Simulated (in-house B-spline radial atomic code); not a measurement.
# Ir⁵⁺: excited configurations

Wanted: excitation energies of Ir⁵⁺ as differences of total energies (ΔSCF).

Method: scalar-relativistic (spin-free one-electron X2C) B97-1, spin-polarised, spherical density, exact exchange averaged over the configuration, Fermi nucleus, basis-set limit. Code: in-house B-spline radial atomic code version 1.

## (1) The system

```
element       : iridium (Z = 77)
charge        : +5
electrons     : 72
configuration : [Xe] 4f14 5d4
Hamiltonian   : scalar-relativistic (X2C)
nucleus       : Fermi, rms radius 5.403 fm
```

The outer shells:

[Xe] 4f14 5d4
```
[Xe] core
4f [↑↓][↑↓][↑↓][↑↓][↑↓][↑↓][↑↓]
5d [↑ ][↑ ][↑ ][↑ ][  ]
```

Where spins are not typed, each open shell is filled with up spins first.

Settings of the run:

```ini
Z = 77
electrons = 72.0
configuration = [Xe] 4f14 5d4
hamiltonian = x2c
method = b97_1
spin_polarised = True
nucleus = fermi
rms_radius = 5.4032
mass_number = 193
atomic_mass = 192.962923753
speed_of_light = 137.035999084
exact_exchange = averaged over the configuration
```

From the earlier run of the reference: total energy -17823.809828 hartree. Levels, eight at most:

| orbital | occupation | energy (eV) | <r> (bohr) |
| --- | --- | --- | --- |
| 4d down | 5 | -362.08 | 0.4785 |
| 5s up | 1 | -165.92 | 0.9745 |
| 5s down | 1 | -162.69 | 0.9677 |
| 4f up | 7 | -130.83 | 0.5337 |
| 4f down | 7 | -130.23 | 0.5305 |
| 5p up | 3 | -121.42 | 1.107 |
| 5p down | 3 | -117.24 | 1.102 |
| 5d up | 4 | -67.946 | 1.418 |

## (2) Run with [Xe] 4f14 5d3 6p1

Settings: those of step 1 with these lines changed.

```diff
@@ -2,3 +2,3 @@
 electrons = 72.0
-configuration = [Xe] 4f14 5d4
+configuration = [Xe] 4f14 5d3 6p1
 hamiltonian = x2c
```

Command:

```bash
python run_scf.py task.json out
```

One command runs all members of the session, one after another, from task.json.

From the run's result record (rounded, not every field):

```text
{
  "status": "converged",
  "iterations": 10,
  "energy [hartree]": {"total": -17822.895473, "kinetic": 20320.0570333, "nuclear": -44571.1060224, "coulomb": 6778.45320065, "exact_exchange": -72.3602665275, "xc": -277.939417941},
  "orbitals [hartree, bohr; first row names the columns]": [
    ["name", "occ", "eps", "<r>"],
    ["1s up", 1.0, -2795.1031, 0.016612],
    ["1s down", 1.0, -2795.1022, 0.016612],
    ["2s up", 1.0, -492.25323, 0.072773],
    ["2s down", 1.0, -492.2411, 0.072772],
    ["2p up", 3.0, -429.68426, 0.065641],
    ["2p down", 3.0, -429.67295, 0.06564],
    ["3s up", 1.0, -117.65324, 0.18989],
    ["3s down", 1.0, -117.64766, 0.18988],
    ["3p up", 3.0, -99.194705, 0.19047],
    ["3p down", 3.0, -99.188318, 0.19046],
    ["3d up", 5.0, -78.072551, 0.17325],
    ["3d down", 5.0, -78.062211, 0.17325],
    ["4s up", 1.0, -27.390649, 0.42338],
    ["4s down", 1.0, -27.377887, 0.42343],
    ["4p up", 3.0, -21.279065, 0.44953],
    ["4p down", 3.0, -21.266495, 0.44954],
    ["4d up", 5.0, -13.552774, 0.47857],
    ["4d down", 5.0, -13.53683, 0.47841],
    ["5s up", 1.0, -6.2979904, 0.9694],
    ["5s down", 1.0, -6.1985133, 0.96439],
    ["5p up", 3.0, -4.642489, 1.0977],
    ["5p down", 3.0, -4.5160341, 1.0934],
    ["4f up", 7.0, -5.0342617, 0.53251],
    ["4f down", 7.0, -5.0153296, 0.52994],
    ["5d up", 3.0, -2.6517739, 1.3961],
    ["6p up", 1.0, -1.6786019, 2.4618]
  ],
  "sum_r [bohr^k]": {"-1": 600.2451, "1": 34.75104, "2": 33.54359},
  "energy_minus_base [hartree]": 0.91435532
}
```

It took 0.68 s on 1 thread, shared host.

energy_minus_base is the energy less that of the reference run.

## (3) Run with [Xe] 4f13 5d5

Settings: those of step 2 with these lines changed.

```diff
@@ -2,3 +2,3 @@
 electrons = 72.0
-configuration = [Xe] 4f14 5d3 6p1
+configuration = [Xe] 4f13 5d5
 hamiltonian = x2c
```

Main fields:

```text
{
  "status": "converged",
  "iterations": 10,
  "energy [hartree]": {"total": -17821.483994, "kinetic": 20319.2225766, "nuclear": -44554.6768604, "coulomb": 6763.97218629, "exact_exchange": -72.2782701477, "xc": -277.723626242},
  "orbitals [hartree, bohr; first row names the columns]": [
    ["name", "occ", "eps", "<r>"],
    ["1s up", 1.0, -2795.3208, 0.016612],
    ["1s down", 1.0, -2795.3211, 0.016612],
    ["2s up", 1.0, -492.5088, 0.072777],
    ["2s down", 1.0, -492.48769, 0.072776],
    ["2p up", 3.0, -429.93346, 0.065646],
    ["2p down", 3.0, -429.91486, 0.065644],
    ["3s up", 1.0, -117.99374, 0.18992],
    ["3s down", 1.0, -117.95411, 0.18988],
    ["3p up", 3.0, -99.534393, 0.1905],
    ["3p down", 3.0, -99.492099, 0.19045],
    ["3d up", 5.0, -78.404697, 0.17329],
    ["3d down", 5.0, -78.359168, 0.17325],
    ["4s up", 1.0, -27.678051, 0.42247],
    ["4s down", 1.0, -27.603736, 0.42259],
    ["4p up", 3.0, -21.548143, 0.44811],
    ["4p down", 3.0, -21.474021, 0.44823],
    ["4d up", 5.0, -13.804403, 0.47571],
    ["4d down", 5.0, -13.718565, 0.47587],
    ["5s up", 1.0, -6.3081439, 0.9623],
    ["5s down", 1.0, -6.1403298, 0.95603],
    ["5p up", 3.0, -4.6354084, 1.089],
    ["5p down", 3.0, -4.4303973, 1.0855],
    ["4f up", 7.0, -5.26468, 0.52213],
    ["4f down", 6.0, -5.1884063, 0.51994],
    ["5d up", 5.0, -2.5990775, 1.3814]
  ],
  "sum_r [bohr^k]": {"-1": 600.0327, "1": 34.24292, "2": 30.28354},
  "energy_minus_base [hartree]": 2.32583428
}
```

It took 0.59 s on 1 thread, shared host.

## (4) Run with [Kr] 4d9 4f14 5s2 5p6 5d4 5f1

Settings: those of step 3 with these lines changed.

```diff
@@ -2,3 +2,3 @@
 electrons = 72.0
-configuration = [Xe] 4f13 5d5
+configuration = [Kr] 4d9 4f14 5s2 5p6 5d4 5f1
 hamiltonian = x2c
```

Main fields:

```text
{
  "status": "converged",
  "iterations": 15,
  "energy [hartree]": {"total": -17811.4252633, "kinetic": 20308.7871807, "nuclear": -44513.7117429, "coulomb": 6742.54571998, "exact_exchange": -71.8750143508, "xc": -277.171406675},
  "orbitals [hartree, bohr; first row names the columns]": [
    ["name", "occ", "eps", "<r>"],
    ["1s up", 1.0, -2795.861, 0.016612],
    ["1s down", 1.0, -2795.8606, 0.016612],
    ["2s up", 1.0, -493.01463, 0.072769],
    ["2s down", 1.0, -492.96347, 0.072767],
    ["2p up", 3.0, -430.44917, 0.065637],
    ["2p down", 3.0, -430.40364, 0.065634],
    ["3s up", 1.0, -118.28704, 0.18985],
    ["3s down", 1.0, -118.25978, 0.18983],
    ["3p up", 3.0, -99.830491, 0.19042],
    ["3p down", 3.0, -99.800273, 0.19039],
    ["3d up", 5.0, -78.730473, 0.17317],
    ["3d down", 5.0, -78.681278, 0.17322],
    ["4s up", 1.0, -27.948962, 0.42236],
    ["4s down", 1.0, -27.849318, 0.42249],
    ["4p up", 3.0, -21.81871, 0.44791],
    ["4p down", 3.0, -21.712652, 0.44811],
    ["4d up", 5.0, -14.073094, 0.47533],
    ["4d down", 4.0, -13.9881, 0.47551],
    ["4f up", 7.0, -5.5121131, 0.5204],
    ["4f down", 7.0, -5.425978, 0.51902],
    ["5s up", 1.0, -6.504444, 0.95716],
    ["5s down", 1.0, -6.361581, 0.95144],
    ["5p up", 3.0, -4.8113366, 1.0803],
    ["5p down", 3.0, -4.6348356, 1.0757],
    ["5d up", 4.0, -2.7524648, 1.3588],
    ["5f up", 1.0, -1.1649354, 2.389]
  ],
  "sum_r [bohr^k]": {"-1": 599.5019, "1": 35.11503, "2": 34.24312},
  "energy_minus_base [hartree]": 12.384565
}
```

Wall time 1 s (1 thread, shared host).

## (5) Run with [Kr] 4d10 4f14 5s2 5p5 5d5

Settings: those of step 4 with these lines changed.

```diff
@@ -2,3 +2,3 @@
 electrons = 72.0
-configuration = [Kr] 4d9 4f14 5s2 5p6 5d4 5f1
+configuration = [Kr] 4d10 4f14 5s2 5p5 5d5
 hamiltonian = x2c
```

Main fields:

```text
{
  "status": "converged",
  "iterations": 10,
  "energy [hartree]": {"total": -17822.0408955, "kinetic": 20318.4804415, "nuclear": -44577.5632471, "coulomb": 6787.79050493, "exact_exchange": -72.5089124199, "xc": -278.239682485},
  "orbitals [hartree, bohr; first row names the columns]": [
    ["name", "occ", "eps", "<r>"],
    ["1s up", 1.0, -2795.0117, 0.016611],
    ["1s down", 1.0, -2795.0062, 0.016611],
    ["2s up", 1.0, -492.12835, 0.072772],
    ["2s down", 1.0, -492.10622, 0.072771],
    ["2p up", 3.0, -429.56206, 0.06564],
    ["2p down", 3.0, -429.5397, 0.065639],
    ["3s up", 1.0, -117.52494, 0.18989],
    ["3s down", 1.0, -117.51296, 0.18988],
    ["3p up", 3.0, -99.066969, 0.19047],
    ["3p down", 3.0, -99.052833, 0.19046],
    ["3d up", 5.0, -77.944534, 0.17325],
    ["3d down", 5.0, -77.924975, 0.17326],
    ["4s up", 1.0, -27.269475, 0.42338],
    ["4s down", 1.0, -27.242746, 0.42346],
    ["4p up", 3.0, -21.158165, 0.44954],
    ["4p down", 3.0, -21.130908, 0.44963],
    ["4d up", 5.0, -13.433995, 0.47851],
    ["4d down", 5.0, -13.401846, 0.47812],
    ["4f up", 7.0, -4.9152824, 0.5335],
    ["4f down", 7.0, -4.8754786, 0.52832],
    ["5s up", 1.0, -6.2056601, 0.9721],
    ["5s down", 1.0, -5.9807828, 0.96411],
    ["5p up", 3.0, -4.5645559, 1.1015],
    ["5p down", 2.0, -4.3200741, 1.0987],
    ["5d up", 5.0, -2.5670505, 1.4004]
  ],
  "sum_r [bohr^k]": {"-1": 600.3292, "1": 34.02809, "2": 30.016},
  "energy_minus_base [hartree]": 1.76893273
}
```

Run time: 0.59 s. Hardware: 1 thread, shared host.

## (6) Run with [Kr] 4d9 4f14 5s2 5p6 5d4 6p1

Settings: those of step 5 with these lines changed.

```diff
@@ -2,3 +2,3 @@
 electrons = 72.0
-configuration = [Kr] 4d10 4f14 5s2 5p5 5d5
+configuration = [Kr] 4d9 4f14 5s2 5p6 5d4 6p1
 hamiltonian = x2c
```

Main fields:

```text
{
  "status": "converged",
  "iterations": 10,
  "energy [hartree]": {"total": -17811.9575495, "kinetic": 20309.4722231, "nuclear": -44514.3689182, "coulomb": 6741.96061088, "exact_exchange": -71.8688826462, "xc": -277.15258269},
  "orbitals [hartree, bohr; first row names the columns]": [
    ["name", "occ", "eps", "<r>"],
    ["1s up", 1.0, -2795.8547, 0.016612],
    ["1s down", 1.0, -2795.8529, 0.016612],
    ["2s up", 1.0, -493.01647, 0.072769],
    ["2s down", 1.0, -492.96459, 0.072767],
    ["2p up", 3.0, -430.45044, 0.065638],
    ["2p down", 3.0, -430.40365, 0.065634],
    ["3s up", 1.0, -118.29581, 0.18985],
    ["3s down", 1.0, -118.26877, 0.18983],
    ["3p up", 3.0, -99.83927, 0.19042],
    ["3p down", 3.0, -99.809078, 0.19039],
    ["3d up", 5.0, -78.738564, 0.17317],
    ["3d down", 5.0, -78.689587, 0.17322],
    ["4s up", 1.0, -27.957935, 0.42236],
    ["4s down", 1.0, -27.857749, 0.42248],
    ["4p up", 3.0, -21.827744, 0.44791],
    ["4p down", 3.0, -21.720796, 0.4481],
    ["4d up", 5.0, -14.081832, 0.47537],
    ["4d down", 4.0, -13.996196, 0.4755],
    ["4f up", 7.0, -5.5213452, 0.52055],
    ["4f down", 7.0, -5.4350285, 0.51909],
    ["5s up", 1.0, -6.5198527, 0.95663],
    ["5s down", 1.0, -6.3742392, 0.95183],
    ["5p up", 3.0, -4.8251339, 1.0794],
    ["5p down", 3.0, -4.6489862, 1.0759],
    ["5d up", 4.0, -2.7615417, 1.3587],
    ["6p up", 1.0, -1.7073021, 2.4208]
  ],
  "sum_r [bohr^k]": {"-1": 599.5104, "1": 35.14561, "2": 34.2029},
  "energy_minus_base [hartree]": 11.8522787
}
```

It took 0.76 s on 1 thread, shared host.

## (7) [Xe] 4f13 5d4 6p1

Settings: those of step 6 with these lines changed.

```diff
@@ -2,3 +2,3 @@
 electrons = 72.0
-configuration = [Kr] 4d9 4f14 5s2 5p6 5d4 6p1
+configuration = [Xe] 4f13 5d4 6p1
 hamiltonian = x2c
```

Main fields:

```text
{
  "status": "converged",
  "iterations": 10,
  "energy [hartree]": {"total": -17820.4945816, "kinetic": 20318.4752674, "nuclear": -44536.8398549, "coulomb": 6747.3228553, "exact_exchange": -72.0717124848, "xc": -277.381136913},
  "orbitals [hartree, bohr; first row names the columns]": [
    ["name", "occ", "eps", "<r>"],
    ["1s up", 1.0, -2795.557, 0.016612],
    ["1s down", 1.0, -2795.556, 0.016612],
    ["2s up", 1.0, -492.75196, 0.072777],
    ["2s down", 1.0, -492.73338, 0.072776],
    ["2p up", 3.0, -430.17676, 0.065646],
    ["2p down", 3.0, -430.15984, 0.065644],
    ["3s up", 1.0, -118.2328, 0.18991],
    ["3s down", 1.0, -118.19352, 0.18988],
    ["3p up", 3.0, -99.773537, 0.1905],
    ["3p down", 3.0, -99.7315, 0.19045],
    ["3d up", 5.0, -78.644054, 0.17329],
    ["3d down", 5.0, -78.600319, 0.17325],
    ["4s up", 1.0, -27.912514, 0.42245],
    ["4s down", 1.0, -27.839716, 0.42257],
    ["4p up", 3.0, -21.782438, 0.44808],
    ["4p down", 3.0, -21.709574, 0.4482],
    ["4d up", 5.0, -14.037182, 0.47575],
    ["4d down", 5.0, -13.953928, 0.47581],
    ["5s up", 1.0, -6.5124826, 0.9575],
    ["5s down", 1.0, -6.3631493, 0.95274],
    ["5p up", 3.0, -4.8202302, 1.0804],
    ["5p down", 3.0, -4.6409037, 1.0771],
    ["4f up", 7.0, -5.4960106, 0.52115],
    ["4f down", 6.0, -5.4225787, 0.51944],
    ["5d up", 4.0, -2.7592751, 1.3601],
    ["6p up", 1.0, -1.7064868, 2.422]
  ],
  "sum_r [bohr^k]": {"-1": 599.8012, "1": 35.12957, "2": 34.1972},
  "energy_minus_base [hartree]": 3.31524666
}
```

Wall time 0.74 s (1 thread, shared host).

## (8) Energies above the reference

| net move | configuration | 2|M_S|+1 | energy above the reference (eV) | largest <r> (bohr) |
| --- | --- | --- | --- | --- |
| 5d → 6p | [Xe] 4f14 5d3 6p1 | 5 | 24.881 | 2.46 |
| 5p → 5d | [Kr] 4d10 4f14 5s2 5p5 5d5 | 7 | 48.135 | 1.40 |
| 4f → 5d | [Xe] 4f13 5d5 | 7 | 63.289 | 1.38 |
| 4f → 6p | [Xe] 4f13 5d4 6p1 | 7 | 90.212 | 2.42 |
| 4d → 6p | [Kr] 4d9 4f14 5s2 5p6 5d4 6p1 | 7 | 322.52 | 2.42 |
| 4d → 5f | [Kr] 4d9 4f14 5s2 5p6 5d4 5f1 | 7 | 337.00 | 2.39 |

**Reading.** The energies run from 24.881 eV (5d → 6p) to 337.00 eV (4d → 5f). 2 of them lie more than 60 % above minus the reference's highest level (67.946 eV), in the range where a state can decay by emitting an electron. The reference has 2|M_S|+1 = 5; 5 of the configurations differ from it in spin. These are spherical averages at the typed spins, not spectroscopic levels.
